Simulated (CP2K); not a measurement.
# GFN2-xTB run of C9H10N2 (DMABN)

What is the energy change on altering one bond length of C9H10N2 (DMABN) at GFN2-xTB? 

Program for the calculation: CP2K 2026.2.

5 further runs of the same task are left out: 3 that didn't finish, 2 set aside as unsound or not needed.

### Step 1. The molecule

C9H10N2 has 21 atoms, charge 0, and is taken as a singlet. As SMILES, `CN(C)c1ccc(C#N)cc1`. The coordinates come from a GFN2-xTB relaxation. This is one conformer, not always the lowest.

Some bond lengths: C1–N2 1.442 Å, N2–C3 1.442 Å, N2–C4 1.365 Å, C4–C5 1.407 Å, C5–C6 1.375 Å, C6–C7 1.397 Å, C7–C8 1.407 Å, C8–N9 1.148 Å, C7–C10 1.397 Å, C4–C11 1.406 Å, C10–C11 1.375 Å, C1–H12 1.092 Å, C1–H13 1.096 Å, C1–H14 1.088 Å, C3–H15 1.092 Å, C3–H16 1.088 Å. Some angles: C1–N2–C3 118.0°, C1–N2–C4 121.0°, C3–N2–C4 121.0°, N2–C4–C5 121.2°, N2–C4–C11 121.2°, C5–C4–C11 117.5°, C4–C5–C6 121.2°, C5–C6–C7 120.6°, C6–C7–C8 120.5°, C6–C7–C10 118.8°.

### Step 2. Energy and forces at GFN2-xTB

mol.inp reads:

```
&GLOBAL
  PROJECT mol
  RUN_TYPE ENERGY_FORCE
  PRINT_LEVEL MEDIUM
&END GLOBAL

&FORCE_EVAL
  METHOD QUICKSTEP
  &DFT
    CHARGE 0
    MULTIPLICITY 1
    &QS
      METHOD XTB
      EPS_DEFAULT 1.0E-10
      &XTB
        GFN_TYPE TBLITE
        &TBLITE
          METHOD GFN2
        &END TBLITE
        CHECK_ATOMIC_CHARGES F
      &END XTB
    &END QS
    &POISSON
      PERIODIC NONE
      POISSON_SOLVER ANALYTIC
    &END POISSON
    &SCF
      SCF_GUESS ATOMIC
      EPS_SCF 1.0E-06
      MAX_SCF 150
      ADDED_MOS 8
      &DIAGONALIZATION
        ALGORITHM STANDARD
      &END DIAGONALIZATION
      &MIXING
        METHOD DIRECT_P_MIXING
        ALPHA 0.4
      &END MIXING
    &END SCF
    &PRINT
      &MOMENTS
        PERIODIC F
        REFERENCE COM
        MAX_MOMENT 1
      &END MOMENTS
      &MO ON
        ENERGIES T
        OCCUPATION_NUMBERS T
        NDIGITS 6
        &EACH
          QS_SCF 0
        &END EACH
        ADD_LAST NUMERIC
      &END MO
      &HIRSHFELD OFF
      &END HIRSHFELD
    &END PRINT
  &END DFT
  &SUBSYS
    &CELL
      ABC [angstrom] 12.1 16.5 11.1
      PERIODIC NONE
    &END CELL
    &COORD
      C      1.160240    -2.332770    -0.312130
      N      0.006600    -1.568550     0.093980
      C     -1.140490    -2.287580     0.590170
      C      0.002640    -0.206370     0.014420
      C     -1.015210     0.556380     0.614950
      C     -1.022910     1.928130     0.527940
      C     -0.012290     2.603170    -0.160870
      C     -0.022470     4.007550    -0.248330
      N     -0.031240     5.154180    -0.311490
      C      1.007590     1.858900    -0.758180
      C      1.015240     0.486910    -0.672500
      H      2.075990    -1.880410     0.073420
      H      1.237130    -2.407430    -1.402840
      H      1.087320    -3.338420     0.096400
      H     -2.061160    -1.875400     0.172930
      H     -1.072540    -3.329150     0.282670
      H     -1.203180    -2.253080     1.684160
      H     -1.801240     0.072720     1.171530
      H     -1.812550     2.494490     1.000180
      H      1.793080     2.370360    -1.295720
      H      1.809440    -0.053630    -1.160690
    &END COORD
    &TOPOLOGY
      &CENTER_COORDINATES
      &END CENTER_COORDINATES
    &END TOPOLOGY
  &END SUBSYS
  &PRINT
    &FORCES ON
    &END FORCES
  &END PRINT
&END FORCE_EVAL
```

Run with:

```console
$ OMP_NUM_THREADS=1 cp2k.psmp -i mol.inp -o mol.out
```

What it wrote:

```text
CP2K| version string:                                       CP2K version 2026.2
[...]
 GLOBAL| Method name                                                        CP2K
[...]
 GLOBAL| Run type                                                   ENERGY_FORCE
[...]
                             - Atoms:                                         21
[...]
                             - Spherical basis functions:                     54
[...]
 Number of electrons:                                                         56
[...]
  *** SCF run converged in    16 steps ***
[...]
  Fermi energy:                                                -0.27810896122621
[...]
 TB_DIPOLE| Moment [Debye]          0.03358960      -6.40093787       0.38135494
 TB_DIPOLE| Derivative [a.u.]       0.00000000       0.00000000       0.00000000
[...]
 ENERGY| Total FORCE_EVAL ( QS ) energy [hartree]            -30.171144124038559
 FORCES| Atomic forces [hartree/bohr]
 FORCES|   Atom     x               y               z               |f|
 FORCES|      1 -2.67058867E-05 -1.91510224E-05  8.74683273E-06   3.40069571E-05
 FORCES|      2  7.79290186E-05  1.04159082E-04 -6.05791286E-06   1.30225745E-04
 FORCES|      3 -4.43795147E-05 -1.08043149E-04  9.53344260E-05   1.50769746E-04
 FORCES|      4 -1.27899387E-04 -1.65803908E-04  3.78549611E-05   2.12796116E-04
 FORCES|      5 -5.73226996E-05  4.90085547E-05 -1.34042450E-05   7.65989825E-05
 FORCES|      6  3.66138502E-06  5.53290664E-06 -3.22505353E-05   3.29259142E-05
 FORCES|      7 -1.06128787E-04 -2.18672072E-05 -1.04274100E-04   1.50381455E-04
 FORCES|      8  1.03369899E-04 -2.20030727E-04  4.36412015E-04   4.99554104E-04
 FORCES|      9 -1.24034519E-05  2.60155417E-04 -2.67341129E-04   3.73237144E-04
 FORCES|     10  1.05558150E-04 -1.50352150E-05  5.39275266E-05   1.19485391E-04
 FORCES|     11  9.15668126E-05  1.34392592E-04 -6.69237244E-05   1.75854016E-04
 FORCES|     12  3.93620708E-05  3.58259878E-05 -3.25227076E-06   5.33240217E-05
 FORCES|     13 -1.47067586E-05  9.49706735E-06 -5.81451709E-05   6.07235039E-05
[...]
```

Run time: 1.1 s. Hardware: 1 thread of Intel Xeon 6975P-C (Granite Rapids), shared host; peak memory 0.19 GiB.

### Step 3. The distorted shape

molecule.inp reads:

```
&FORCE_EVAL
  METHOD Quickstep
  &DFT
    ! Quickstep
    &QS
      METHOD XTB
      EPS_DEFAULT 1.0E-10
      &XTB
        GFN_TYPE TBLITE
        &TBLITE
          METHOD GFN2
        &END TBLITE
        CHECK_ATOMIC_CHARGES F
      &END XTB
    &END QS
    &POISSON
      PERIODIC NONE
      POISSON_SOLVER ANALYTIC
    &END POISSON
    ! self-consistent field
    &SCF
      SCF_GUESS ATOMIC
      EPS_SCF 1.0E-06
      MAX_SCF 150
      ADDED_MOS 8
      &DIAGONALIZATION
        ALGORITHM STANDARD
      &END DIAGONALIZATION
      &MIXING
        METHOD DIRECT_P_MIXING
        ALPHA 0.4
      &END MIXING
    &END SCF
    ! extra output
    &PRINT
      &MOMENTS
        PERIODIC F
        REFERENCE COM
        MAX_MOMENT 1
      &END MOMENTS
      &MO ON
        ENERGIES T
        OCCUPATION_NUMBERS T
        NDIGITS 6
        &EACH
          QS_SCF 0
        &END EACH
        ADD_LAST NUMERIC
      &END MO
      &HIRSHFELD OFF
      &END HIRSHFELD
    &END PRINT
  &END DFT
  &SUBSYS
    ! vacuum box
    &CELL
      ABC 12.1 16.8 11.1
      PERIODIC NONE
    &END CELL
    &COORD
      C      1.185764    -1.980771    -0.455124
      N      0.032124    -1.216551    -0.049014
      C     -1.114966    -1.935581     0.447176
      C      0.028164     0.145629    -0.128574
      C     -0.989686     0.908379     0.471956
      C     -0.997386     2.280129     0.384946
      C      0.013234     2.955169    -0.303864
      C      0.003054     4.359549    -0.391324
      N     -0.005716     5.506179    -0.454484
      C      1.033114     2.210899    -0.901174
      C      1.040764     0.838909    -0.815494
      H      2.101514    -1.528411    -0.069574
      H      1.262654    -2.055431    -1.545834
      H      1.087320    -3.338420     0.096400
      H     -2.035636    -1.523401     0.029936
      H     -1.047016    -2.977151     0.139676
      H     -1.177656    -1.901081     1.541166
      H     -1.775716     0.424719     1.028536
      H     -1.787026     2.846489     0.857186
      H      1.818604     2.722359    -1.438714
      H      1.834964     0.298369    -1.303684
    &END COORD
    &TOPOLOGY
      &CENTER_COORDINATES
      &END CENTER_COORDINATES
    &END TOPOLOGY
  &END SUBSYS
  ! extra output
  &PRINT
    &FORCES ON
    &END FORCES
  &END PRINT
&END FORCE_EVAL

&GLOBAL
  PROJECT_NAME molecule
  RUN_TYPE ENERGY_FORCE
  PRINT_LEVEL MEDIUM
&END GLOBAL
```

Run with:

```console
$ OMP_NUM_THREADS=1 cp2k.psmp -i molecule.inp > molecule.out 2>&1
```

What it wrote:

```text
CP2K| version string:                                       CP2K version 2026.2
[...]
 GLOBAL| Method name                                                        CP2K
[...]
 GLOBAL| Run type                                                   ENERGY_FORCE
[...]
                             - Atoms:                                         21
[...]
                             - Spherical basis functions:                     54
[...]
 Number of electrons:                                                         56
[...]
  *** SCF run converged in    16 steps ***
[...]
  Fermi energy:                                                -0.28067038705397
[...]
 TB_DIPOLE| Moment [Debye]         -0.08054863      -5.92275638       0.29515625
 TB_DIPOLE| Derivative [a.u.]       0.00000000       0.00000000       0.00000000
[...]
 ENERGY| Total FORCE_EVAL ( QS ) energy [hartree]            -30.128890880912991
 FORCES| Atomic forces [hartree/bohr]
 FORCES|   Atom     x               y               z               |f|
 FORCES|      1 -6.96211032E-03 -5.16162618E-02  2.28940063E-02   5.68932772E-02
 FORCES|      2  3.10098303E-03 -1.14675936E-02  3.11622831E-04   1.18835562E-02
 FORCES|      3 -2.24711138E-03  2.31650584E-04 -1.09428355E-04   2.26166888E-03
 FORCES|      4  1.56063426E-03  2.65823541E-04  1.07044978E-03   1.91104793E-03
 FORCES|      5 -2.48161258E-04 -3.09251139E-04  1.66229965E-04   4.29944971E-04
 FORCES|      6  2.01795983E-05 -4.09708574E-05 -2.00894698E-04   2.06020648E-04
 FORCES|      7  4.49018441E-06 -2.55012506E-04 -1.59058118E-04   3.00584472E-04
 FORCES|      8  1.17198233E-04  1.95287952E-04  4.03008706E-04   4.62913412E-04
 FORCES|      9 -1.09133671E-05 -3.09215309E-06 -2.54382823E-04   2.54635590E-04
 FORCES|     10  1.17351324E-04  2.45009701E-04  3.18167319E-05   2.73520367E-04
 FORCES|     11  9.53062826E-05  1.40491078E-04 -1.28171445E-04   2.12718005E-04
 FORCES|     12 -1.36329119E-03 -6.69146591E-03  3.16320422E-03   7.52596438E-03
 FORCES|     13 -1.90798718E-03 -8.04537347E-03  4.30471565E-03   9.32196472E-03
[...]
```

Wall time 1 s (1 thread of Intel Xeon 6975P-C (Granite Rapids), shared host); peak memory 0.19 GiB.

### Step 4. Outcome

At GFN2-xTB:

```
                                                          quantity         value
                                         first shape: total energy  -30.17114 Eh
            first shape: dipole moment (from atomic charges alone)        6.41 D
                                          first shape: HOMO energy      -9.78 eV
                                          first shape: LUMO energy      -6.69 eV
                                        first shape: HOMO–LUMO gap       3.09 eV
                             first shape: largest force on an atom    0.026 eV/Å
                                     distorted shape: total energy  -30.12889 Eh
        distorted shape: dipole moment (from atomic charges alone)        5.93 D
                                      distorted shape: HOMO energy      -9.84 eV
                                      distorted shape: LUMO energy      -6.76 eV
                                    distorted shape: HOMO–LUMO gap       3.08 eV
                         distorted shape: largest force on an atom    4.270 eV/Å
energy change with the C1–H14 bond stretched from 1.088 to 1.469 Å      1.150 eV
```

In words: With the C1–H14 bond stretched from 1.088 to 1.469 Å the energy rises by 1.15 eV (27 kcal/mol). The dipole (first shape) comes from point charges on the atoms alone, without atomic dipoles, so it is partial. The dipole (distorted shape) comes from point charges on the atoms alone, without atomic dipoles, so it is partial.
